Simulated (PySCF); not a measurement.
# MoO4 (-2): NMR shieldings, spin-spin couplings, relativistic core levels

Wanted: NMR shieldings, spin-spin couplings, relativistic core levels for MoO4 (-2) (`[O]=[Mo](=[O])([O-])[O-]`).

Programs: PySCF 2.14.0, with routines of our own; each step states its level. All values are computed. Atoms count from 0.

### Step 1. The system as given

5 atoms, charge -2, multiplicity 1; geometry from: GFN2-xTB.

### Step 2. Optimising the geometry at PBE0-D3(BJ)/def2-SVP

The job: settings as JSON, then the geometry in Å.

```
{"job": {"xc": "PBE0", "basis": "def2-SVP", "d3": "d3bj", "grid": 1, "maxiter": 30, "shake": 0.01, "kind": "geom"}, "charge": -2, "multiplicity": 1}
O      0.065360    -0.999220     1.415120
Mo    -0.003940    -0.003880    -0.005650
O     -0.144980    -1.009590    -1.397810
O      1.475540     0.933880    -0.105440
O     -1.358410     1.044830     0.055890
```

On the command line:

```sh
> OMP_NUM_THREADS=1 python heavy_run.py task.json out
```

This one command runs all jobs of the session in turn.

What it wrote:

```text
step   0  E = -368.62721750  max force = 0.041511
step   1  E = -368.62788945  max force = 0.032738
step   2  E = -368.63255878  max force = 0.008980
step   3  E = -368.63264828  max force = 0.002459
step   4  E = -368.63267262  max force = 0.000910
step   5  E = -368.63275076  max force = 0.003362
step   6  E = -368.63276462  max force = 0.001747
step   7  E = -368.63277035  max force = 0.000145
optimisation converged
```

It took 26 s on 1 thread of Arm Neoverse V1, shared host; peak memory 0.37 GiB.

Step by step:

| step | energy from step 0 (eV) | largest force component (eV/Å) |
| --- | --- | --- |
| 0 | 0.0000 | 2.1346 |
| 1 | -0.0183 | 1.6835 |
| 2 | -0.1453 | 0.4618 |
| 3 | -0.1478 | 0.1264 |
| 4 | -0.1484 | 0.0468 |
| 5 | -0.1506 | 0.1729 |
| 6 | -0.1509 | 0.0898 |
| 7 | -0.1511 | 0.0075 |

Close pairs (by a distance rule), those that changed most:

| bond | before (Å) | after (Å) | change (Å) |
| --- | --- | --- | --- |
| Mo1–O4 | 1.714 | 1.766 | +0.052 |
| Mo1–O2 | 1.723 | 1.766 | +0.043 |
| O0–Mo1 | 1.736 | 1.766 | +0.030 |
| Mo1–O3 | 1.754 | 1.766 | +0.012 |

The next job starts from the end point, and lists it.

| at the end point | value |
| --- | --- |
| point group (found at 0.08 Å tolerance) | Td |
| rotational constants (GHz, main isotopes) | 3.802, 3.802, 3.790 |

### Step 3. NMR shieldings: PBE0/pcJ-2 Mo:dyall-v3z (triple-zeta basis), spin–orbit

The job: settings as JSON, then the geometry in Å.

```
{"job": {"kind": "hnmr", "xc": "PBE0", "basis": {"default": "pcJ-2", "Mo": "dyall-v3z"}, "rel": "so"}, "charge": -2, "multiplicity": 1}
O     -0.159106    -1.074439     1.309362
Mo    -0.145197    -0.059209    -0.135904
O     -0.151414    -1.079289    -1.577778
O      1.309050     0.943298    -0.133593
O     -1.578013     0.973710    -0.141324
```

Level: PBE0/pcJ-2 Mo:dyall-v3z GIAO NMR shielding, X2C with spin-orbit coupling, screened-nuclear two-electron part, Gaussian nuclei, gas phase.

What it wrote:

```text
spin-free SCF
coarse grid: 28896 points
cycle   1  E = -4347.2667579708  dE =  1.291e+00  |g| = 3.267e+00  |ddm| = 1.834e+00
cycle   2  E = -4329.6737010172  dE =  1.759e+01  |g| = 9.701e+00  |ddm| = 1.538e+01
cycle   3  E = -4349.0248234694  dE = -1.935e+01  |g| = 1.142e+00  |ddm| = 1.498e+01
cycle   4  E = -4349.2278940932  dE = -2.031e-01  |g| = 3.601e-01  |ddm| = 1.425e+00
cycle   5  E = -4349.2503230250  dE = -2.243e-02  |g| = 1.974e-01  |ddm| = 6.587e-01
cycle   6  E = -4349.2538966438  dE = -3.574e-03  |g| = 1.130e-01  |ddm| = 1.153e-01
cycle   7  E = -4349.2559033449  dE = -2.007e-03  |g| = 3.048e-02  |ddm| = 4.197e-02
cycle   8  E = -4349.2559979913  dE = -9.465e-05  |g| = 2.049e-02  |ddm| = 1.873e-02
cycle   9  E = -4349.2560779161  dE = -7.992e-05  |g| = 1.397e-03  |ddm| = 9.909e-03
cycle  10  E = -4349.2560782331  dE = -3.171e-07  |g| = 3.472e-04  |ddm| = 9.419e-04
final grid: 59240 points
cycle  11  E = -4349.2563572429  dE = -2.616e-05  |g| = 1.036e-02  |ddm| = 2.193e-03
cycle  12  E = -4349.2563558559  dE =  1.387e-06  |g| = 3.129e-03  |ddm| = 1.618e-03
cycle  13  E = -4349.2563468374  dE =  9.019e-06  |g| = 8.162e-03  |ddm| = 4.171e-03
cycle  14  E = -4349.2563574150  dE = -1.058e-05  |g| = 8.826e-05  |ddm| = 2.940e-03
cycle  15  E = -4349.2563574163  dE = -1.345e-09  |g| = 8.274e-06  |ddm| = 9.108e-05
converged SCF energy = -4349.2563574163
two-component SCF
cycle   1  E = -4349.0389376718  dE = -4.349e+03  |FDS-SDF| = 5.274e+01
cycle   2  E = -4349.5209040411  dE = -4.820e-01  |FDS-SDF| = 1.791e-01
cycle   3  E = -4349.5211299351  dE = -2.259e-04  |FDS-SDF| = 6.350e-03
cycle   4  E = -4349.5211381962  dE = -8.261e-06  |FDS-SDF| = 4.857e-03
cycle   5  E = -4349.5211402131  dE = -2.017e-06  |FDS-SDF| = 3.062e-03
cycle   6  E = -4349.5211421394  dE = -1.926e-06  |FDS-SDF| = 1.029e-03
cycle   7  E = -4349.5211425636  dE = -4.242e-07  |FDS-SDF| = 2.042e-04
cycle   8  E = -4349.5211425844  dE = -2.080e-08  |FDS-SDF| = 1.089e-04
cycle   9  E = -4349.5211425880  dE = -3.526e-09  |FDS-SDF| = 1.388e-05
converged, E = -4349.5211425880

Field gradients (au) and densities at the nuclei (bohr^-3)
atom        Vxx        Vyy        Vzz        centre      nuclear mean
  0 O     -0.0627    -0.0663     0.1290        313.448        313.433
  1 Mo    -0.0099    -0.0102     0.0201      90713.214      88464.084
  2 O     -0.0626    -0.0663     0.1289        313.448        313.433
  3 O     -0.0628    -0.0665     0.1293        313.448        313.433
  4 O     -0.0624    -0.0665     0.1289        313.448        313.432
without picture change
  1 Mo                           0.0208                    175544.344

Core orbital energies (eV)
atom   shell        mean    spread
  1 Mo 1s       -19863.398   0.000
  1 Mo 2s        -2818.811   0.000
  1 Mo 3s         -482.327   0.000
  1 Mo 4s          -60.929   0.000
  1 Mo 2p1/2     -2590.142   0.000
  1 Mo 2p3/2     -2483.765   0.000
  1 Mo 3p1/2      -395.011   0.000
  1 Mo 3p3/2      -377.240   0.000
  1 Mo 4p1/2       -35.475   0.000
  1 Mo 4p3/2       -32.959   0.001
  1 Mo 3d3/2      -223.128   0.000
  1 Mo 3d5/2      -219.831   0.000

vertical triplet (scalar unrestricted SCF): 3.423 eV

Shielding tensors (ppm)
atom      isotropic    diamagn.    paramagn.     s11        s22        s33       span
  0 O      -252.65      413.58     -666.23    -362.97    -360.58     -34.39     328.58
  1 Mo     -355.37     3764.07    -4119.44    -357.10    -354.69    -354.32       2.79
  2 O      -252.64      413.41     -666.05    -363.03    -360.52     -34.38     328.66
  3 O      -252.65      413.64     -666.30    -362.93    -360.61     -34.42     328.51
  4 O      -252.62      413.46     -666.08    -363.16    -360.33     -34.36     328.81
```

Wall time 6.9 min (1 thread of Arm Neoverse V1, shared host); peak memory 1.9 GiB.

In short:

| quantity | value |
| --- | --- |
| energy from spin-orbit coupling | -0.2648 Eh |

Orbitals, density, ELF and potential are computed afterwards from the orbital file.

Frontier orbitals at PBE0/dyall-v3z+pcJ-2, with the share of their density that lies nearest to each atom:

| orbital | energy (eV) | lies on |
| --- | --- | --- |
| HOMO | 2.58 | O0, O2, O3 about 26 % each; O4 20 % |
| LUMO | 6.91 | 4 O atoms about 25 % each |

ELF in a plane through or near 2 of the atoms.

Ten even steps from ' ' (0.00) to '@' (0.86):
```
                                                        
                                                        
                      ....::::....                      
                  ..::--==++++++==--..                  
                  ::==**%%@@@@%%##++--..                
                ..--++%%@@@@@@@@@@##==::                
                ..==**@@@@--%%##@@%%++::                
                ..--**%%@@##++@@@@##++::                
                  ..::==**######**==::                  
                        ....::....                      
                    ............                        
                ..--++**####**++--..                    
              ..--**%%@@##**%%@@##==..                  
              ..==**@@@@==++**@@%%++::                  
              ..--**%%@@@@@@@@@@##==::                  
              ..::==**%%@@@@%%##++--..                  
                ..::--++++++++==--..                    
                    ....::::::..                        
                                                        
                                                        
```
The map spans 8.2 Å across and 8.1 Å up, centred on the molecule. Atoms in the plane (x, y in Å): O0 (0.1, 1.4), O2 (-0.2, -1.4).

On the surface of density 0.002 e/bohr³ the electrostatic potential runs from -10.13 V near O3 to -9.10 V near Mo1.

### Step 4. Spin-spin couplings: PBE0/pcJ-2 Mo:dyall-v3z (triple-zeta basis), spin–orbit

The job: settings as JSON, then the geometry in Å.

```
{"job": {"kind": "hj", "xc": "PBE0", "basis": {"default": "pcJ-2", "Mo": "dyall-v3z"}, "rel": "so", "atoms": [1]}, "charge": -2, "multiplicity": 1}
O     -0.159106    -1.074439     1.309362
Mo    -0.145197    -0.059209    -0.135904
O     -0.151414    -1.079289    -1.577778
O      1.309050     0.943298    -0.133593
O     -1.578013     0.973710    -0.141324
```

Method: PBE0/pcJ-2 Mo:dyall-v3z indirect spin-spin coupling, X2C with spin-orbit coupling, screened-nuclear two-electron part, Gaussian nuclei, gas phase.

What it wrote:

```text
spin-free SCF
coarse grid: 28896 points
cycle   1  E = -4347.2667579708  dE =  1.291e+00  |g| = 3.267e+00  |ddm| = 1.834e+00
cycle   2  E = -4329.6737010172  dE =  1.759e+01  |g| = 9.701e+00  |ddm| = 1.538e+01
cycle   3  E = -4349.0248234694  dE = -1.935e+01  |g| = 1.142e+00  |ddm| = 1.498e+01
cycle   4  E = -4349.2278940932  dE = -2.031e-01  |g| = 3.601e-01  |ddm| = 1.425e+00
cycle   5  E = -4349.2503230250  dE = -2.243e-02  |g| = 1.974e-01  |ddm| = 6.587e-01
cycle   6  E = -4349.2538966438  dE = -3.574e-03  |g| = 1.130e-01  |ddm| = 1.153e-01
cycle   7  E = -4349.2559033449  dE = -2.007e-03  |g| = 3.048e-02  |ddm| = 4.197e-02
cycle   8  E = -4349.2559979913  dE = -9.465e-05  |g| = 2.049e-02  |ddm| = 1.873e-02
cycle   9  E = -4349.2560779161  dE = -7.992e-05  |g| = 1.397e-03  |ddm| = 9.909e-03
cycle  10  E = -4349.2560782331  dE = -3.171e-07  |g| = 3.472e-04  |ddm| = 9.419e-04
final grid: 59240 points
cycle  11  E = -4349.2563572429  dE = -2.616e-05  |g| = 1.036e-02  |ddm| = 2.193e-03
cycle  12  E = -4349.2563558559  dE =  1.387e-06  |g| = 3.129e-03  |ddm| = 1.618e-03
cycle  13  E = -4349.2563468374  dE =  9.019e-06  |g| = 8.162e-03  |ddm| = 4.171e-03
cycle  14  E = -4349.2563574150  dE = -1.058e-05  |g| = 8.826e-05  |ddm| = 2.940e-03
cycle  15  E = -4349.2563574163  dE = -1.345e-09  |g| = 8.274e-06  |ddm| = 9.108e-05
converged SCF energy = -4349.2563574163
two-component SCF
cycle   1  E = -4349.0389376718  dE = -4.349e+03  |FDS-SDF| = 5.274e+01
cycle   2  E = -4349.5209040411  dE = -4.820e-01  |FDS-SDF| = 1.791e-01
cycle   3  E = -4349.5211299351  dE = -2.259e-04  |FDS-SDF| = 6.350e-03
cycle   4  E = -4349.5211381962  dE = -8.261e-06  |FDS-SDF| = 4.857e-03
cycle   5  E = -4349.5211402131  dE = -2.017e-06  |FDS-SDF| = 3.062e-03
cycle   6  E = -4349.5211421394  dE = -1.926e-06  |FDS-SDF| = 1.029e-03
cycle   7  E = -4349.5211425636  dE = -4.242e-07  |FDS-SDF| = 2.042e-04
cycle   8  E = -4349.5211425844  dE = -2.080e-08  |FDS-SDF| = 1.089e-04
cycle   9  E = -4349.5211425880  dE = -3.526e-09  |FDS-SDF| = 1.388e-05
converged, E = -4349.5211425880

Indirect spin-spin couplings
  i        j     bonds      J/Hz   K/1e19 T2/J   anisotropy/Hz
  1  95Mo   0  17O    1       38.73      363.10       105.4
  1  95Mo   2  17O    1       38.72      363.08       105.4
  1  95Mo   3  17O    1       38.72      363.04       105.4
  1  95Mo   4  17O    1       38.70      362.87       105.4
```

Run time: 4.6 min. Hardware: 1 thread of Arm Neoverse V1, shared host; peak memory 1.6 GiB.

Key values:

| quantity | value |
| --- | --- |
| energy from spin-orbit coupling | -0.2648 Eh |

### Step 5. Relativistic core levels: PBE0/pcJ-2 Mo:dyall-v3z (triple-zeta basis), spin–orbit

The job: settings as JSON, then the geometry in Å.

```
{"job": {"kind": "hxps", "xc": "PBE0", "basis": {"default": "pcJ-2", "Mo": "dyall-v3z"}, "rel": "so", "holes": [[1, "3d"]]}, "charge": -2, "multiplicity": 1}
O     -0.159106    -1.074439     1.309362
Mo    -0.145197    -0.059209    -0.135904
O     -0.151414    -1.079289    -1.577778
O      1.309050     0.943298    -0.133593
O     -1.578013     0.973710    -0.141324
```

Level: PBE0/pcJ-2 Mo:dyall-v3z core ionisation, delta-SCF with one localised hole, X2C with spin-orbit coupling, screened-nuclear two-electron part, Gaussian nuclei, gas phase.

What it wrote:

```text
spin-free SCF
coarse grid: 28896 points
cycle   1  E = -4347.2667579708  dE =  1.291e+00  |g| = 3.267e+00  |ddm| = 1.834e+00
cycle   2  E = -4329.6737010172  dE =  1.759e+01  |g| = 9.701e+00  |ddm| = 1.538e+01
cycle   3  E = -4349.0248234694  dE = -1.935e+01  |g| = 1.142e+00  |ddm| = 1.498e+01
cycle   4  E = -4349.2278940932  dE = -2.031e-01  |g| = 3.601e-01  |ddm| = 1.425e+00
cycle   5  E = -4349.2503230250  dE = -2.243e-02  |g| = 1.974e-01  |ddm| = 6.587e-01
cycle   6  E = -4349.2538966438  dE = -3.574e-03  |g| = 1.130e-01  |ddm| = 1.153e-01
cycle   7  E = -4349.2559033449  dE = -2.007e-03  |g| = 3.048e-02  |ddm| = 4.197e-02
cycle   8  E = -4349.2559979913  dE = -9.465e-05  |g| = 2.049e-02  |ddm| = 1.873e-02
cycle   9  E = -4349.2560779161  dE = -7.992e-05  |g| = 1.397e-03  |ddm| = 9.909e-03
cycle  10  E = -4349.2560782331  dE = -3.171e-07  |g| = 3.472e-04  |ddm| = 9.419e-04
final grid: 59240 points
cycle  11  E = -4349.2563572429  dE = -2.616e-05  |g| = 1.036e-02  |ddm| = 2.193e-03
cycle  12  E = -4349.2563558559  dE =  1.387e-06  |g| = 3.129e-03  |ddm| = 1.618e-03
cycle  13  E = -4349.2563468374  dE =  9.019e-06  |g| = 8.162e-03  |ddm| = 4.171e-03
cycle  14  E = -4349.2563574150  dE = -1.058e-05  |g| = 8.826e-05  |ddm| = 2.940e-03
cycle  15  E = -4349.2563574163  dE = -1.345e-09  |g| = 8.274e-06  |ddm| = 9.108e-05
converged SCF energy = -4349.2563574163
two-component SCF
cycle   1  E = -4349.0389376718  dE = -4.349e+03  |FDS-SDF| = 5.274e+01
cycle   2  E = -4349.5209040411  dE = -4.820e-01  |FDS-SDF| = 1.791e-01
cycle   3  E = -4349.5211299351  dE = -2.259e-04  |FDS-SDF| = 6.350e-03
cycle   4  E = -4349.5211381962  dE = -8.261e-06  |FDS-SDF| = 4.857e-03
cycle   5  E = -4349.5211402131  dE = -2.017e-06  |FDS-SDF| = 3.062e-03
cycle   6  E = -4349.5211421394  dE = -1.926e-06  |FDS-SDF| = 1.029e-03
cycle   7  E = -4349.5211425636  dE = -4.242e-07  |FDS-SDF| = 2.042e-04
cycle   8  E = -4349.5211425844  dE = -2.080e-08  |FDS-SDF| = 1.089e-04
cycle   9  E = -4349.5211425880  dE = -3.526e-09  |FDS-SDF| = 1.388e-05
converged, E = -4349.5211425880

Field gradients (au) and densities at the nuclei (bohr^-3)
atom        Vxx        Vyy        Vzz        centre      nuclear mean
  0 O     -0.0627    -0.0663     0.1290        313.448        313.433
  1 Mo    -0.0099    -0.0102     0.0201      90713.214      88464.084
  2 O     -0.0626    -0.0663     0.1289        313.448        313.433
  3 O     -0.0628    -0.0665     0.1293        313.448        313.433
  4 O     -0.0624    -0.0665     0.1289        313.448        313.432
without picture change
  1 Mo                           0.0208                    175544.344

Core orbital energies (eV)
atom   shell        mean    spread
  1 Mo 1s       -19863.398   0.000
  1 Mo 2s        -2818.811   0.000
  1 Mo 3s         -482.327   0.000
  1 Mo 4s          -60.929   0.000
  1 Mo 2p1/2     -2590.142   0.000
  1 Mo 2p3/2     -2483.765   0.000
  1 Mo 3p1/2      -395.011   0.000
  1 Mo 3p3/2      -377.240   0.000
  1 Mo 4p1/2       -35.475   0.000
  1 Mo 4p3/2       -32.959   0.001
  1 Mo 3d3/2      -223.128   0.000
  1 Mo 3d5/2      -219.831   0.000

hole in 3d5/2 of atom 1
cycle   1  E = -4340.6355874573  dE = -4.341e+03  |FDS-SDF| = 3.210e+00
cycle   2  E = -4337.9039455424  dE =  2.732e+00  |FDS-SDF| = 5.585e+00
cycle   3  E = -4340.6964695962  dE = -2.793e+00  |FDS-SDF| = 1.733e+00
cycle   4  E = -4341.1774493327  dE = -4.810e-01  |FDS-SDF| = 3.748e-01
cycle   5  E = -4341.1964830373  dE = -1.903e-02  |FDS-SDF| = 1.035e-01
cycle   6  E = -4341.1982018932  dE = -1.719e-03  |FDS-SDF| = 1.359e-02
cycle   7  E = -4341.1982151775  dE = -1.328e-05  |FDS-SDF| = 1.187e-02
cycle   8  E = -4341.1982430191  dE = -2.784e-05  |FDS-SDF| = 3.103e-03
cycle   9  E = -4341.1982499440  dE = -6.925e-06  |FDS-SDF| = 1.418e-03
cycle  10  E = -4341.1982535685  dE = -3.624e-06  |FDS-SDF| = 4.336e-04
cycle  11  E = -4341.1982539186  dE = -3.502e-07  |FDS-SDF| = 3.725e-04
cycle  12  E = -4341.1982539691  dE = -5.044e-08  |FDS-SDF| = 2.625e-04
converged, E = -4341.1982539691

Core binding energies (eV)
atom   line    delta-SCF   -orbital   splitting
  1 Mo 3d5/2     226.477     219.83     3.296
```

It took 3.8 min on 1 thread of Arm Neoverse V1, shared host; peak memory 1.8 GiB.

From this job:

| quantity | value |
| --- | --- |
| energy from spin-orbit coupling | -0.2648 Eh |

### Step 6. What came out

| quantity | value |
| --- | --- |
| point group | Td |
| rotational constants (main isotopes) | 3.80, 3.80, 3.79 GHz |
| energy from spin-orbit coupling (step 3, PBE0/pcJ-2 Mo:dyall-v3z (triple-zeta basis), spin–orbit) | -0.2648 Eh |
| shieldings (step 3, PBE0/pcJ-2 Mo:dyall-v3z (triple-zeta basis), spin–orbit) | O0 -252.6, Mo1 -355.4, O2 -252.6, O3 -252.7, O4 -252.6 ppm |
| energy from spin-orbit coupling (step 4, PBE0/pcJ-2 Mo:dyall-v3z (triple-zeta basis), spin–orbit) | -0.2648 Eh |
| largest reduced coupling (step 4, PBE0/pcJ-2 Mo:dyall-v3z (triple-zeta basis), spin–orbit) | Mo1–O0: J = 38.7 Hz, K = 363·10¹⁹ T²/J |
| Mo1 3d5/2 binding energy (step 5, PBE0/pcJ-2 Mo:dyall-v3z (triple-zeta basis), spin–orbit) | 226.5 eV, 3d3/2 229.8 eV |
| energy from spin-orbit coupling (step 5, PBE0/pcJ-2 Mo:dyall-v3z (triple-zeta basis), spin–orbit) | -0.2648 Eh |

Over 7 steps the energy fell by 0.151 eV; of the close pairs, Mo1–O4 changed most, 1.714 to 1.766 Å. No frequency check was run at this level, so the end point may be a saddle. In steps 3, 4, 5 the highest level lies above zero, so the outer electrons are held by the basis.
